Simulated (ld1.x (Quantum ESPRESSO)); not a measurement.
# An ultrasoft potential for F, from input to tests

Task: generate the file, and judge it by its errors in other configurations, its logarithmic derivatives, its ghosts and its cutoff.

Program: ld1.x (Quantum ESPRESSO) 7.5. Reference atom: PBE, scalar-relativistic, spherical and spin-unpolarised. All values are calculated.

**1. The atom and the settings**

The settings as typed:

```
element                 : fluorine (F, Z = 9)
type                    : ultrasoft
frozen core             : [He]
valence charge          : 7
reference configuration : 2s1.75 2p5.25
partial waves           : 2s (bound): rcut 0.46, rcutus 0.62 bohr; 2s channel at -1.7 Ry: rcut 0.46, rcutus 0.62 bohr; 2p (bound): rcut 0.88, rcutus 0.92 bohr; 2p channel at 0.75 Ry: rcut 0.88, rcutus 0.92 bohr; 3d channel at 0.5 Ry: rcut 0.74, rcutus 0.96 bohr
local potential         : all-electron potential smoothed inside 0.74 bohr (lloc = -2)
core correction         : Bessel-smoothed model core inside 0.75 bohr
augmentation charge     : PSQ, radius 0.46 bohr
```

An earlier all-electron run gives the scale for the radii.

All-electron outer shells of the reference configuration (PBE, scalar-relativistic, ld1.x):

| shell | level (eV) | outermost node (bohr) | outermost maximum (bohr) |
| --- | --- | --- | --- |
| 1s | -663.53 | – | 0.11 |
| 2s | -30.02 | 0.24 | 0.76 |
| 2p | -11.22 | – | 0.71 |

**2. Generation**

Input file F.in:

```
 &input
   title='F', zed=9., rel=1, dft='PBE', iswitch=3,
   config='[He] 2s1.75 2p5.25 3d-2',
   nld=3, rlderiv=1.05, eminld=-4.0, emaxld=5.0, deld=0.02
 /
 &inputp
   pseudotype=3, tm=.true., lloc=-2, rcloc=0.74,
   nlcc=.true., new_core_ps=.true., rcore=0.75,
   which_augfun='PSQ', rmatch_augfun=0.46,
   file_pseudopw='F.UPF', file_wfcaegen='ae.wfc', file_wfcncgen='nc.wfc', file_beta='beta', file_chi='chi', file_wfcusgen='us.wfc'
 /
5
2S  1  0   1.75   0.00  0.46  0.62  0.0
2S  1  0   0.00  -1.70  0.46  0.62  0.0
2P  2  1   5.25   0.00  0.88  0.92  0.0
2P  2  1   0.00   0.75  0.88  0.92  0.0
3D  3  2  -2.00   0.50  0.74  0.96  0.0
 &test
   configts(1)='2s1.75 2p5.25'
 /
```

Command:

```console
ld1.x < F.in > F.out
```

What the program wrote to F.out (without the banner and most projector matrices):

```text
     Program LD1 v.7.5

     !!!!!!!!!!!!!!!!!!! WARNING !!!!!!!!!!!!!!!!!!!!!!!
     Message from routine ld1_readin:
     US requires at least two energies per channel 3D
     !!!!!!!!!!!!!!!!!!!!!!!!!!!!!!!!!!!!!!!!!!!!!!!!!!!
     --------------------------- All-electron run ----------------------------

     F
     scalar relativistic calculation

     atomic number is  9.00
     dft =PBE   lsd =0 sic =0 latt =0  beta=0.20 tr2=1.0E-14
     Exchange-correlation= PBE
                           (   1   4   3   4   0   0   0)
     mesh =1105 r(mesh) =  99.76081 a.u. xmin = -7.00 dx = 0.01250
     1 Ry =  13.60569312 eV, c = 137.03599908

     n l     nl                  e(Ry)          e(Ha)          e(eV)
     1 0     1S 1( 2.00)       -48.7688       -24.3844      -663.5340
     2 0     2S 1( 1.75)        -2.2066        -1.1033       -30.0218
     2 1     2P 1( 5.25)        -0.8247        -0.4124       -11.2210

     final scf error:  6.3E-15 reached in  28 iterations

     Etot =    -199.143986 Ry,     -99.571993 Ha,   -2709.491965 eV

     Ekin =     198.976598 Ry,      99.488299 Ha,    2707.214525 eV
     Encl =    -476.980055 Ry,    -238.490028 Ha,   -6489.644255 eV
     Eh   =      99.247662 Ry,      49.623831 Ha,    1350.333236 eV
     Exc  =     -20.388191 Ry,     -10.194096 Ha,    -277.395470 eV

     normalization and overlap integrals

     s(1S/1S) =  1.000000  <r> =   0.1763  <r2> =    0.0420  r(max) =   0.1139
     s(2S/2S) =  1.000000  <r> =   1.0031  <r2> =    1.2272  r(max) =   0.7617
     s(2P/2P) =  1.000000  <r> =   1.1037  <r2> =    1.6332  r(max) =   0.7066

     ------------------------ End of All-electron run ------------------------

     --------------------- Generating US pseudopotential ---------------------

      Generating local potential from pseudized AE potential:
      Matching radius rcloc =   0.7400
      Enforcing V''(0)=0 (lloc=-2)

      Local pseudo, rcloc= 0.743 Estimated cut-off energy=    54.50 Ry

      Computing core charge for nlcc:

       r > 0.75 : true rho core
      Core charge pseudized with two Bessel functions
      Integrated core pseudo-charge :   0.06
      Wfc-us  2S rcutus= 0.624  Estimated cut-off energy=   108.82 Ry
      Wfc-us  2S rcutus= 0.624  Estimated cut-off energy=   109.50 Ry
      Wfc-us  2P rcutus= 0.930  Estimated cut-off energy=    88.36 Ry
      Wfc-us  2P rcutus= 0.930  Estimated cut-off energy=    93.87 Ry
      Wfc-us  3D rcutus= 0.954  Estimated cut-off energy=   111.85 Ry

     Q pseudized with Bessel functions
     Expected ecutrho=    2415.4971 due to l1=  2   l2=  2

     ------------------- End of pseudopotential generation -------------------

     [... the all-electron block is printed once more ...]


     Computing logarithmic derivative in   1.04765
     Computing logarithmic derivative in   1.04765
     Computing the partial wave expansion
     R is outside the sphere for l=    0 j= 0.00
     R is outside the sphere for l=    0 j= 0.00
     R is outside the sphere for l=    1 j= 0.00
     R is outside the sphere for l=    1 j= 0.00
     R is outside the sphere for l=    2 j= 0.00

     ---------------------- Testing the pseudopotential ----------------------

     F
     scalar relativistic calculation

     atomic number is  9.00   valence charge is  7.00
     dft =PBE   lsd =0 sic =0 latt =0  beta=0.20 tr2=1.0E-14
     mesh =1105 r(mesh) =  99.76081 xmin = -7.00 dx = 0.01250

     n l     nl             e AE (Ry)        e PS (Ry)    De AE-PS (Ry)
     1 0     2S   1( 1.75)       -2.20656       -2.20662        0.00006
     2 1     2P   1( 5.25)       -0.82473       -0.82475        0.00002

     eps = 8.8E-16  iter =  4

     Etot =    -199.143986 Ry,     -99.571993 Ha,   -2709.491965 eV
     Etotps =   -48.021562 Ry,     -24.010781 Ha,    -653.366640 eV

     Ekin =      30.108211 Ry,      15.054105 Ha,     409.643073 eV
     Encl =    -111.691990 Ry,     -55.845995 Ha,   -1519.646934 eV
     Ehrt =      42.377217 Ry,      21.188609 Ha,     576.571416 eV
     Ecxc =      -9.123560 Ry,      -4.561780 Ha,    -124.132360 eV
     (Ecc =      -0.057120 Ry,      -0.028560 Ha,      -0.777161 eV)
     Epseu=       0.308559 Ry,       0.154280 Ha,       4.198166 eV

     ---------------------- End of pseudopotential test ----------------------
```

It took 1.1 s on 1 thread of Neoverse-V1, shared host. (Generation and the later configuration tests together.)

All-electron and pseudo partial waves u(r) = r·R(r), from the program's wave files:

| r (bohr) | 2s AE | 2s PS | 2p AE | 2p PS |
| --- | --- | --- | --- | --- |
| 0.048 | -0.3744 | 0.0591 | 0.0399 | 0.0127 |
| 0.096 | -0.4509 | 0.1209 | 0.1300 | 0.0501 |
| 0.144 | -0.3676 | 0.1878 | 0.2408 | 0.1095 |
| 0.192 | -0.2059 | 0.2612 | 0.3552 | 0.1872 |
| 0.240 | -0.0140 | 0.3417 | 0.4637 | 0.2782 |
| 0.288 | 0.1804 | 0.4285 | 0.5614 | 0.3768 |
| 0.336 | 0.3616 | 0.5199 | 0.6461 | 0.4773 |
| 0.384 | 0.5221 | 0.6129 | 0.7175 | 0.5743 |
| 0.432 | 0.6588 | 0.7039 | 0.7759 | 0.6629 |
| 0.480 | 0.7709 | 0.7890 | 0.8220 | 0.7396 |
| 0.528 | 0.8594 | 0.8645 | 0.8567 | 0.8019 |
| 0.576 | 0.9263 | 0.9269 | 0.8813 | 0.8489 |
| 0.624 | 0.9740 | 0.9740 | 0.8969 | 0.8808 |
| 0.672 | 1.0048 | 1.0048 | 0.9049 | 0.8989 |
| 0.720 | 1.0213 | 1.0213 | 0.9062 | 0.9055 |
| 0.768 | 1.0258 | 1.0258 | 0.9021 | 0.9031 |
| 0.816 | 1.0204 | 1.0204 | 0.8935 | 0.8944 |
| 0.864 | 1.0070 | 1.0070 | 0.8812 | 0.8815 |
| 0.912 | 0.9871 | 0.9871 | 0.8659 | 0.8659 |
| 0.960 | 0.9622 | 0.9622 | 0.8483 | 0.8483 |
| 1.008 | 0.9335 | 0.9335 | 0.8288 | 0.8288 |
| 1.056 | 0.9019 | 0.9019 | 0.8079 | 0.8079 |
| 1.104 | 0.8684 | 0.8684 | 0.7860 | 0.7860 |
| 1.152 | 0.8335 | 0.8335 | 0.7634 | 0.7634 |
| 1.200 | 0.7979 | 0.7979 | 0.7404 | 0.7404 |
| 1.248 | 0.7620 | 0.7620 | 0.7171 | 0.7171 |

**3. Transferability test**

Input file F.test.in:

```
 &input
   title='F', zed=9., rel=1, dft='PBE', iswitch=2,
   config='[He] 2s1.75 2p5.25 3d-2'
 /
 &test
   file_pseudo='F.UPF', nconf=8,
   configts(1)='2s1.75 2p5.25',
   configts(2)='2s2 2p5',
   configts(3)='2s2 2p4',
   configts(4)='2s2 2p3',
   configts(5)='2s2 2p5.3',
   configts(6)='2s2 2p1',
   configts(7)='2s1 2p5',
   configts(8)='2s1 2p6'
 /
```

Command:

```console
ld1.x < F.test.in > F.test.out
```

F.test.out, the pseudopotential blocks:

```text
     ---------------------- Testing the pseudopotential ----------------------

     F
     scalar relativistic calculation

     atomic number is  9.00   valence charge is  7.00
     dft =PBE   lsd =0 sic =0 latt =0  beta=0.20 tr2=1.0E-14
     mesh =1105 r(mesh) =  99.76081 xmin = -7.00 dx = 0.01250

     n l     nl             e AE (Ry)        e PS (Ry)    De AE-PS (Ry)
     1 0     2S   1( 1.75)       -2.20656       -2.20662        0.00006
     2 1     2P   1( 5.25)       -0.82473       -0.82475        0.00002

     eps = 8.8E-16  iter =  4

     Etot =    -199.143986 Ry,     -99.571993 Ha,   -2709.491965 eV
     Etotps =   -48.021562 Ry,     -24.010781 Ha,    -653.366640 eV

     Ekin =      30.108211 Ry,      15.054105 Ha,     409.643073 eV
     Encl =    -111.691990 Ry,     -55.845995 Ha,   -1519.646934 eV
     Ehrt =      42.377217 Ry,      21.188609 Ha,     576.571416 eV
     Ecxc =      -9.123560 Ry,      -4.561780 Ha,    -124.132360 eV
     (Ecc =      -0.057120 Ry,      -0.028560 Ha,      -0.777161 eV)
     Epseu=       0.308559 Ry,       0.154280 Ha,       4.198166 eV

     ---------------------- End of pseudopotential test ----------------------

     ---------------------- Testing the pseudopotential ----------------------

     F
     scalar relativistic calculation

     atomic number is  9.00   valence charge is  7.00
     dft =PBE   lsd =0 sic =0 latt =0  beta=0.20 tr2=1.0E-14
     mesh =1105 r(mesh) =  99.76081 xmin = -7.00 dx = 0.01250

     n l     nl             e AE (Ry)        e PS (Ry)    De AE-PS (Ry)
     1 0     2S   1( 2.00)       -2.19758       -2.19927        0.00169
     2 1     2P   1( 5.00)       -0.81670       -0.81641       -0.00028

     eps = 9.1E-15  iter = 10

     Etot =    -199.489330 Ry,     -99.744665 Ha,   -2714.190600 eV
     Etotps =   -48.367146 Ry,     -24.183573 Ha,    -658.068544 eV
     dEtot_ae =      -0.345343 Ry
     dEtot_ps =      -0.345584 Ry,   Delta E=       0.000240 Ry

     Ekin =      29.350108 Ry,      14.675054 Ha,     399.328563 eV
     Encl =    -111.704692 Ry,     -55.852346 Ha,   -1519.819753 eV
     Ehrt =      42.437820 Ry,      21.218910 Ha,     577.395960 eV
     Ecxc =      -9.136671 Ry,      -4.568335 Ha,    -124.310742 eV
     (Ecc =      -0.057120 Ry,      -0.028560 Ha,      -0.777161 eV)
     Epseu=       0.686288 Ry,       0.343144 Ha,       9.337428 eV

     ---------------------- End of pseudopotential test ----------------------

     ---------------------- Testing the pseudopotential ----------------------

     F
     scalar relativistic calculation

     atomic number is  9.00   valence charge is  7.00
     dft =PBE   lsd =0 sic =0 latt =0  beta=0.20 tr2=1.0E-14
     mesh =1105 r(mesh) =  99.76081 xmin = -7.00 dx = 0.01250

     n l     nl             e AE (Ry)        e PS (Ry)    De AE-PS (Ry)
     1 0     2S   1( 2.00)       -3.48292       -3.48600        0.00308
     2 1     2P   1( 4.00)       -2.08065       -2.07945       -0.00121

     eps = 1.9E-15  iter =  9

     Etot =    -198.064175 Ry,     -99.032088 Ha,   -2694.800384 eV
     Etotps =   -46.942566 Ry,     -23.471283 Ha,    -638.686151 eV
     dEtot_ae =       1.079811 Ry
     dEtot_ps =       1.078996 Ry,   Delta E=       0.000815 Ry

     Ekin =      27.385508 Ry,      13.692754 Ha,     372.598814 eV
     Encl =    -101.229386 Ry,     -50.614693 Ha,   -1377.295965 eV
     Ehrt =      33.892738 Ry,      16.946369 Ha,     461.134197 eV
     Ecxc =      -8.113452 Ry,      -4.056726 Ha,    -110.389136 eV
     (Ecc =      -0.057120 Ry,      -0.028560 Ha,      -0.777161 eV)
     Epseu=       1.122026 Ry,       0.561013 Ha,      15.265938 eV

     ---------------------- End of pseudopotential test ----------------------

     ---------------------- Testing the pseudopotential ----------------------

     F
     scalar relativistic calculation

     atomic number is  9.00   valence charge is  7.00
     dft =PBE   lsd =0 sic =0 latt =0  beta=0.20 tr2=1.0E-14
     mesh =1105 r(mesh) =  99.76081 xmin = -7.00 dx = 0.01250

     n l     nl             e AE (Ry)        e PS (Ry)    De AE-PS (Ry)
     1 0     2S   1( 2.00)       -4.99731       -5.00272        0.00541  !
     2 1     2P   1( 3.00)       -3.60167       -3.59767       -0.00401

     eps = 2.9E-15  iter =  7

     Etot =    -195.242940 Ry,     -97.621470 Ha,   -2656.415526 eV
     Etotps =   -44.123579 Ry,     -22.061790 Ha,    -600.331879 eV
     dEtot_ae =       3.901046 Ry
     dEtot_ps =       3.897983 Ry,   Delta E=       0.003063 Ry

     Ekin =      24.122214 Ry,      12.061107 Ha,     328.199440 eV
     Encl =     -88.299572 Ry,     -44.149786 Ha,   -1201.376880 eV
     Ehrt =      25.188068 Ry,      12.594034 Ha,     342.701126 eV
     Ecxc =      -6.864932 Ry,      -3.432466 Ha,     -93.402156 eV
     (Ecc =      -0.057120 Ry,      -0.028560 Ha,      -0.777161 eV)
     Epseu=       1.730643 Ry,       0.865321 Ha,      23.546591 eV

     ---------------------- End of pseudopotential test ----------------------

     ---------------------- Testing the pseudopotential ----------------------

     F
     scalar relativistic calculation

     atomic number is  9.00   valence charge is  7.00
     dft =PBE   lsd =0 sic =0 latt =0  beta=0.20 tr2=1.0E-14
     mesh =1105 r(mesh) =  99.76081 xmin = -7.00 dx = 0.01250

     n l     nl             e AE (Ry)        e PS (Ry)    De AE-PS (Ry)
     1 0     2S   1( 2.00)       -1.86725       -1.86869        0.00143
     2 1     2P   1( 5.30)       -0.49676       -0.49660       -0.00017

     eps = 1.4E-15  iter =  6

     Etot =    -199.685554 Ry,     -99.842777 Ha,   -2716.860368 eV
     Etotps =   -48.563322 Ry,     -24.281661 Ha,    -660.737659 eV
     dEtot_ae =      -0.541568 Ry
     dEtot_ps =      -0.541760 Ry,   Delta E=       0.000192 Ry

     Ekin =      29.691935 Ry,      14.845968 Ha,     403.979359 eV
     Encl =    -114.287302 Ry,     -57.143651 Ha,   -1554.957961 eV
     Ehrt =      44.821280 Ry,      22.410640 Ha,     609.824579 eV
     Ecxc =      -9.385866 Ry,      -4.692933 Ha,    -127.701218 eV
     (Ecc =      -0.057120 Ry,      -0.028560 Ha,      -0.777161 eV)
     Epseu=       0.596631 Ry,       0.298316 Ha,       8.117582 eV

     ---------------------- End of pseudopotential test ----------------------

     ---------------------- Testing the pseudopotential ----------------------

     F
     scalar relativistic calculation

     atomic number is  9.00   valence charge is  7.00
     dft =PBE   lsd =0 sic =0 latt =0  beta=0.20 tr2=1.0E-14
     mesh =1105 r(mesh) =  99.76081 xmin = -7.00 dx = 0.01250

     n l     nl             e AE (Ry)        e PS (Ry)    De AE-PS (Ry)
     1 0     2S   1( 2.00)       -8.57765       -8.58775        0.01010  !
     2 1     2P   1( 1.00)       -7.29740       -7.26392       -0.03348  !

     eps = 2.0E-16  iter =  9

     Etot =    -184.479831 Ry,     -92.239915 Ha,   -2509.975963 eV
     Etotps =   -33.388310 Ry,     -16.694155 Ha,    -454.271104 eV
     dEtot_ae =      14.664156 Ry
     dEtot_ps =      14.633252 Ry,   Delta E=       0.030904 Ry

     Ekin =      13.668227 Ry,       6.834113 Ha,     185.965700 eV
     Encl =     -56.272559 Ry,     -28.136279 Ha,    -765.627164 eV
     Ehrt =       9.951458 Ry,       4.975729 Ha,     135.396477 eV
     Ecxc =      -3.964428 Ry,      -1.982214 Ha,     -53.938788 eV
     (Ecc =      -0.057120 Ry,      -0.028560 Ha,      -0.777161 eV)
     Epseu=       3.228992 Ry,       1.614496 Ha,      43.932671 eV

     ---------------------- End of pseudopotential test ----------------------

     ---------------------- Testing the pseudopotential ----------------------

     F
     scalar relativistic calculation

     atomic number is  9.00   valence charge is  7.00
     dft =PBE   lsd =0 sic =0 latt =0  beta=0.20 tr2=1.0E-14
     mesh =1105 r(mesh) =  99.76081 xmin = -7.00 dx = 0.01250

     n l     nl             e AE (Ry)        e PS (Ry)    De AE-PS (Ry)
     1 0     2S   1( 1.00)       -3.49542       -3.49243       -0.00299
     2 1     2P   1( 5.00)       -2.08974       -2.09025        0.00052

     eps = 3.3E-16  iter =  9

     Etot =    -196.660171 Ry,     -98.330085 Ha,   -2675.697932 eV
     Etotps =   -45.538778 Ry,     -22.769389 Ha,    -619.586634 eV
     dEtot_ae =       2.483816 Ry
     dEtot_ps =       2.482785 Ry,   Delta E=       0.001031 Ry

     Ekin =      30.700193 Ry,      15.350096 Ha,     417.697403 eV
     Encl =    -101.458168 Ry,     -50.729084 Ha,   -1380.408694 eV
     Ehrt =      33.827189 Ry,      16.913594 Ha,     460.242348 eV
     Ecxc =      -8.094298 Ry,      -4.047149 Ha,    -110.128538 eV
     (Ecc =      -0.057120 Ry,      -0.028560 Ha,      -0.777161 eV)
     Epseu=      -0.513693 Ry,      -0.256847 Ha,      -6.989152 eV

     ---------------------- End of pseudopotential test ----------------------

     ---------------------- Testing the pseudopotential ----------------------

     F
     scalar relativistic calculation

     atomic number is  9.00   valence charge is  7.00
     dft =PBE   lsd =0 sic =0 latt =0  beta=0.20 tr2=1.0E-14
     mesh =1105 r(mesh) =  99.76081 xmin = -7.00 dx = 0.01250

     n l     nl             e AE (Ry)        e PS (Ry)    De AE-PS (Ry)
     1 0     2S   1( 1.00)       -2.23280       -2.22932       -0.00349
     2 1     2P   1( 6.00)       -0.84819       -0.84854        0.00035

     eps = 1.3E-15  iter = 13

     Etot =    -198.106554 Ry,     -99.053277 Ha,   -2695.376983 eV
     Etotps =   -46.985679 Ry,     -23.492839 Ha,    -639.272724 eV
     dEtot_ae =       1.037432 Ry
     dEtot_ps =       1.035884 Ry,   Delta E=       0.001548 Ry

     Ekin =      32.381713 Ry,      16.190856 Ha,     440.575646 eV
     Encl =    -111.654876 Ry,     -55.827438 Ha,   -1519.141973 eV
     Ehrt =      42.200483 Ry,      21.100242 Ha,     574.166828 eV
     Ecxc =      -9.088864 Ry,      -4.544432 Ha,    -123.660299 eV
     (Ecc =      -0.057120 Ry,      -0.028560 Ha,      -0.777161 eV)
     Epseu=      -0.824135 Ry,      -0.412067 Ha,     -11.212925 eV

     ---------------------- End of pseudopotential test ----------------------
```

Energies count from the reference configuration 2s1.75 2p5.25; the error is all-electron less pseudo.

| valence configuration | charge | ΔE all-electron (eV) | error AE − PS (meV) |
| --- | --- | --- | --- |
| 2s2 2p5 | 0 | -4.699 | +3.3 |
| 2s2 2p4 | +1 | 14.692 | +11 |
| 2s2 2p3 | +2 | 53.076 | +42 |
| 2s2 2p5.3 | -0.3 | -7.368 | +2.6 |
| 2s2 2p1 | +4 | 199.516 | +420 |
| 2s1 2p5 | +1 | 33.794 | +14 |
| 2s1 2p6 | 0 | 14.115 | +21 |

**4. Logarithmic derivatives**

Taken from the files of the generation run. The phase is arctan(r·u′/u) with u = r·R, unwrapped, with energies in Ry. A pole is an energy at which the radial function vanishes at the test radius. The pseudo phase is shifted by a multiple of π to meet the all-electron one at the reference energy. Levels narrower than the energy grid can be missing from the poles. The last column is the largest difference on the grid between −1 and +1 Ry.

| channel | radius (bohr) | reference (Ry) | poles AE | poles PS | window around the reference with phases within 0.05 rad (Ry) | largest difference near zero (rad) |
| --- | --- | --- | --- | --- | --- | --- |
| s | 1.05 | -2.21 | 3.98 | 3.77 | the whole range | 0.002 |
| p | 1.05 | -0.82 | 3.73 | 3.73 | the whole range | 0.000 |
| d | 1.05 | 0.50 | none | none | the whole range | 0.000 |

Phases (rad) along the scan:

| E (Ry) | s AE | s PS | p AE | p PS |
| --- | --- | --- | --- | --- |
| -4.00 | 0.331 | 0.330 | 0.897 | 0.897 |
| -3.52 | 0.088 | 0.087 | 0.813 | 0.813 |
| -3.04 | -0.192 | -0.192 | 0.699 | 0.699 |
| -2.56 | -0.471 | -0.471 | 0.542 | 0.542 |
| -2.08 | -0.713 | -0.713 | 0.323 | 0.323 |
| -1.60 | -0.904 | -0.905 | 0.031 | 0.031 |
| -1.12 | -1.050 | -1.051 | -0.310 | -0.310 |
| -0.64 | -1.161 | -1.162 | -0.633 | -0.633 |
| -0.16 | -1.246 | -1.248 | -0.889 | -0.889 |
| 0.32 | -1.314 | -1.315 | -1.075 | -1.075 |
| 0.80 | -1.368 | -1.371 | -1.210 | -1.210 |
| 1.28 | -1.413 | -1.416 | -1.309 | -1.309 |
| 1.76 | -1.451 | -1.454 | -1.384 | -1.385 |
| 2.24 | -1.483 | -1.488 | -1.444 | -1.444 |
| 2.72 | -1.511 | -1.517 | -1.492 | -1.492 |
| 3.20 | -1.536 | -1.543 | -1.533 | -1.533 |
| 3.68 | -1.558 | -1.567 | -1.567 | -1.567 |
| 4.16 | -1.578 | -1.589 | -1.598 | -1.598 |
| 4.64 | -1.597 | -1.610 | -1.625 | -1.625 |

**5. Cutoff and ghost test in a Bessel basis**

A separate test, outside the generator: the pseudo-atom's Hamiltonian at the reference potential is diagonalised in spherical Bessel functions j_l(qr) that vanish at 20 bohr, with q² up to the cutoff.

All-electron valence levels (Ry): 2s -2.2066, 2p -0.8247. The lowest levels of each channel (Ry) by cutoff; the last column sums, over occupied levels, occupation times the distance from the level at 400 Ry. A positive value at high cutoff is not a bound level.

| cutoff (Ry) | s #1 | p #1 | d #1 | f #1 | Σ f·Δε (mRy) |
| --- | --- | --- | --- | --- | --- |
| 8 | -1.9876 | -0.0137 | 0.0803 | 0.1209 | 4641.2 |
| 21 | -2.1097 | -0.2882 | 0.0803 | 0.1209 | 2986.6 |
| 40 | -2.1451 | -0.6776 | 0.0803 | 0.1209 | 880.0 |
| 70 | -2.1947 | -0.8178 | 0.0803 | 0.1209 | 57.3 |
| 90 | -2.2039 | -0.8241 | 0.0803 | 0.1209 | 8.2 |
| 110 | -2.2059 | -0.8244 | 0.0803 | 0.1209 | 3.1 |
| 160 | -2.2062 | -0.8247 | 0.0803 | 0.1209 | 1.0 |
| 200 | -2.2065 | -0.8247 | 0.0803 | 0.1209 | 0.4 |
| 400 | -2.2066 | -0.8248 | 0.0803 | 0.1209 | 0.0 |

The sum stays within 10 mRy from 90 Ry and within 1 mRy from 160 Ry. The sum leaves out empty levels, which can need more. Ghost test: no level below the all-electron spectrum of its channel (s, p, d, f tested).

**6. Results**

| quantity | value |
| --- | --- |
| cutoffs for 10 and 1 mRy, occupied levels | 90 Ry and 160 Ry |
| bound ghosts | none found |
| largest test error (AE − PS) | +420 meV, for 2s2 2p1 |
| largest phase difference near zero energy, channels read | 0.002 rad |
| lowest eigenvalue of the overlap (Bessel basis) | 0.586 (s) |
| density cutoff estimated by the generator | 2415 Ry |

The worst unpolarised test, 2s2 2p1, is off by 420 meV on 199.5 eV; by total energies transferability rates as fair for so large an energy. That test lies far up in energy; among those under 40 eV, nearer to bonding, the largest error is 21 meV. It counts as hard, with 90 Ry needed at the looser tolerance. The slowest occupied level is 2s: taken alone it needs 110 Ry to come within 1 mRy, against 90 Ry for 2p. It is free of bound ghosts as far as tested. Near zero energy the phases of the channels with partial waves agree within 0.002 rad.
